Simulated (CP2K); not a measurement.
# C3H9B2 (SMILES BCB[CH]C): AM1

Aim: the vertical doublet–quartet gap of C3H9B2 at AM1, from 2 runs. 

The results are computed with CP2K 2026.2.

3 further runs of the same task are left out: 1 that didn't finish, 2 set aside as unsound or not needed.

### 1 The molecule

C3H9B2 has 14 atoms, charge 0, and is taken as a doublet. As SMILES, `BCB[CH]C`. The shape is that of a GFN2-xTB optimisation. This is one conformer, not always the lowest.

Bond lengths: B1–C2 1.559 Å, C2–B3 1.598 Å, B3–C4 1.501 Å, C4–C5 1.481 Å, B1–H6 1.171 Å, B1–H7 1.172 Å, C2–H8 1.088 Å, C2–H9 1.088 Å, B3–H10 1.174 Å, C4–H11 1.085 Å, C5–H12 1.088 Å, C5–H13 1.094 Å, C5–H14 1.095 Å. Some angles: B1–C2–B3 100.9°, C2–B3–C4 119.3°, B3–C4–C5 125.9°, B1–C2–H8 112.5°, B1–C2–H9 112.6°, B3–C2–H8 110.8°, B3–C2–H9 110.2°, C2–B1–H6 120.3°, C2–B1–H7 120.3°, C2–B3–H10 119.6°.

### 2 A single-point energy at AM1

File qs.inp:

```
&GLOBAL
 PROJECT_NAME qs
 RUN_TYPE ENERGY
 PRINT_LEVEL MEDIUM
&END
&FORCE_EVAL
 METHOD QS
 &DFT
  MULTIPLICITY 2
  UKS T
  &QS
   METHOD AM1
   EPS_DEFAULT 1.0E-10
   &SE
    &COULOMB
     CUTOFF [angstrom] 50
     RC_RANGE [angstrom] 0
    &END
    &EXCHANGE
     CUTOFF [angstrom] 50
     RC_RANGE [angstrom] 0
    &END
   &END
  &END
  &POISSON
   PERIODIC NONE
   POISSON_SOLVER ANALYTIC
  &END
  &SCF
   SCF_GUESS ATOMIC
   EPS_SCF 1.0E-06
   MAX_SCF 50
   &OT
    MINIMIZER DIIS
    PRECONDITIONER FULL_ALL
   &END
   &OUTER_SCF
    EPS_SCF 1.0E-06
    MAX_SCF 5
   &END
  &END
  &PRINT
   &MOMENTS
    PERIODIC F
    REFERENCE COM
    MAX_MOMENT 1
   &END
   &MO_CUBES
    NLUMO 5
    NHOMO -1
    WRITE_CUBE F
   &END
   &HIRSHFELD OFF
   &END
  &END
 &END
 &SUBSYS
  &CELL
   ABC 14.2 15.3 13.1
   PERIODIC NONE
  &END
  &COORD
   B     -1.250450     1.652720     1.175550
   C     -1.077680     1.295040    -0.332460
   B      0.307240     0.498030    -0.298600
   C      0.291820    -0.994400    -0.135050
   C      1.408690    -1.913250    -0.452420
   H     -0.794790     2.642770     1.603190
   H     -1.810590     0.918850     1.896770
   H     -1.879640     0.660860    -0.704840
   H     -0.989330     2.175770    -0.964330
   H      1.317040     1.083950    -0.421340
   H     -0.596500    -1.508980     0.217000
   H      2.282080    -1.375200    -0.814350
   H      1.686790    -2.488490     0.436080
   H      1.105310    -2.647680    -1.205190
  &END
  &TOPOLOGY
   &CENTER_COORDINATES
   &END
  &END
 &END
&END
```

Started as:

```
$ OMP_NUM_THREADS=1 cp2k.psmp -i qs.inp > qs.out 2>&1
```

Log:

```text
CP2K| version string:                                       CP2K version 2026.2
[...]
 GLOBAL| Method name                                                        CP2K
[...]
 GLOBAL| Run type                                                         ENERGY
[...]
                             - Atoms:                                         14
[...]
                             - Spherical basis functions:                     29
[...]
 Number of electrons:                                                         14
[...]
     1 OT DIIS     0.15E+00    0.0     0.17981649       -17.0021156748 -1.70E+01
[...]
     8 OT DIIS     0.15E+00    0.0     0.00000035       -23.7097725833 -5.50E-10
  *** SCF run converged in     8 steps ***
  Core-core repulsion energy [eV]:                           1761.69079594270579
  Core Hamiltonian energy [eV]:                              -948.67008540573443
  Two-electron integral energy [eV]:                        -2916.39286690753715
  Electronic energy [eV]:                                   -2406.86651885950278
  Total energy [eV]:                                         -645.17572291679710
  Atomic reference energy [eV]:                               646.78445293778145
  Heat of formation [kcal/mol]:                                37.09819853680644
[...]
 SE_DIPOLE| Moment [Debye]         -0.16053222       0.85983531       0.35781581
 SE_DIPOLE| Derivative [a.u.]       0.00000000       0.00000000       0.00000000
 *** WARNING in qs_scf_post_se.F:140 :: Printing of MO cube files not ***
 *** implemented for Semi-Empirical method.                           ***
 ENERGY| Total FORCE_EVAL ( QS ) energy [hartree]            -23.709772583335514
[...]
```

Wall time 2.1 s (1 thread of Intel Xeon Platinum 8375C at 2.90GHz (Ice Lake), shared host); peak memory 0.18 GiB.

### 3 The quartet, same level

File calc.inp:

```
&GLOBAL
    PROJECT_NAME calc
    RUN_TYPE ENERGY
    PRINT_LEVEL MEDIUM
&END GLOBAL

&FORCE_EVAL
    METHOD Quickstep
    &DFT
        MULTIPLICITY 4
        SPIN_POLARIZED T
        ! Quickstep
        &QS
            METHOD AM1
            EPS_DEFAULT 1.0E-10
            &SE
                &COULOMB
                    CUTOFF [angstrom] 50
                    RC_RANGE [angstrom] 0
                &END COULOMB
                &EXCHANGE
                    CUTOFF [angstrom] 50
                    RC_RANGE [angstrom] 0
                &END EXCHANGE
            &END SE
        &END QS
        ! cluster boundary conditions
        &POISSON
            PERIODIC NONE
            POISSON_SOLVER ANALYTIC
        &END POISSON
        &SCF
            SCF_GUESS ATOMIC
            EPS_SCF 1.0E-06
            MAX_SCF 80
            ADDED_MOS 4
            &DIAGONALIZATION
                ALGORITHM STANDARD
            &END DIAGONALIZATION
            &MIXING
                METHOD DIRECT_P_MIXING
                ALPHA 0.4
            &END MIXING
        &END SCF
        &PRINT
            &MOMENTS
                PERIODIC F
                REFERENCE COM
                MAX_MOMENT 1
            &END MOMENTS
            &MO ON
                ENERGIES T
                OCCUPATION_NUMBERS T
                NDIGITS 6
                &EACH
                    QS_SCF 0
                &END EACH
                ADD_LAST NUMERIC
            &END MO
            &HIRSHFELD OFF
            &END HIRSHFELD
        &END PRINT
    &END DFT
    ! atoms, cell and kinds
    &SUBSYS
        ! vacuum box
        &CELL
            ABC 14.2 15.3 13.1
            PERIODIC NONE
        &END CELL
        &COORD
            B     -1.250450     1.652720     1.175550
            C     -1.077680     1.295040    -0.332460
            B      0.307240     0.498030    -0.298600
            C      0.291820    -0.994400    -0.135050
            C      1.408690    -1.913250    -0.452420
            H     -0.794790     2.642770     1.603190
            H     -1.810590     0.918850     1.896770
            H     -1.879640     0.660860    -0.704840
            H     -0.989330     2.175770    -0.964330
            H      1.317040     1.083950    -0.421340
            H     -0.596500    -1.508980     0.217000
            H      2.282080    -1.375200    -0.814350
            H      1.686790    -2.488490     0.436080
            H      1.105310    -2.647680    -1.205190
        &END COORD
        &TOPOLOGY
            &CENTER_COORDINATES
            &END CENTER_COORDINATES
        &END TOPOLOGY
    &END SUBSYS
&END FORCE_EVAL
```

Started as:

```
$ OMP_NUM_THREADS=1 cp2k.psmp -i calc.inp > calc.out 2>&1
```

Log:

```text
CP2K| version string:                                       CP2K version 2026.2
[...]
 GLOBAL| Method name                                                        CP2K
[...]
 GLOBAL| Run type                                                         ENERGY
[...]
                             - Atoms:                                         14
[...]
                             - Spherical basis functions:                     29
[...]
 Number of electrons:                                                         15
[...]
     1 P_Mix/Diag. 0.40E+00    0.0     0.57202283       -15.1488857576 -1.51E+01
[...]
    44 DIIS/Diag.  0.28E-06    0.0     0.00000038       -23.5065439359 -1.85E-12
  *** SCF run converged in    44 steps ***
  Core-core repulsion energy [eV]:                           1761.69079594270579
  Core Hamiltonian energy [eV]:                              -947.64925273804238
  Two-electron integral energy [eV]:                        -2907.37426676841233
  Electronic energy [eV]:                                   -2401.33638612224831
  Total energy [eV]:                                         -639.64559017954264
  Atomic reference energy [eV]:                               646.78445293778145
  Heat of formation [kcal/mol]:                               164.62609914502363
[...]
 SE_DIPOLE| Moment [Debye]         -0.06814757       0.80335128       0.61354499
 SE_DIPOLE| Derivative [a.u.]       0.00000000       0.00000000       0.00000000
 ENERGY| Total FORCE_EVAL ( QS ) energy [hartree]            -23.506543935854509
[...]
```

Run time: 1.3 s. Hardware: 1 thread of Intel Xeon Platinum 8375C at 2.90GHz (Ice Lake), shared host; peak memory 0.18 GiB.

### 4 Outcome

At AM1:

| quantity | value |
| --- | --- |
| doublet: total energy | -23.70977 Eh |
| doublet: dipole moment | 0.95 D |
| doublet: heat of formation | 37.1 kcal/mol |
| quartet: total energy | -23.50654 Eh |
| quartet: dipole moment | 1.01 D |
| quartet: HOMO energy (highest over α and β) | -5.93 eV |
| quartet: LUMO energy (lowest over α and β) | -2.82 eV |
| quartet: heat of formation | 164.6 kcal/mol |
| vertical energy of the quartet above the doublet | 5.530 eV |

What this shows: At this shape the quartet lies 5.53 eV (128 kcal/mol) above the doublet.
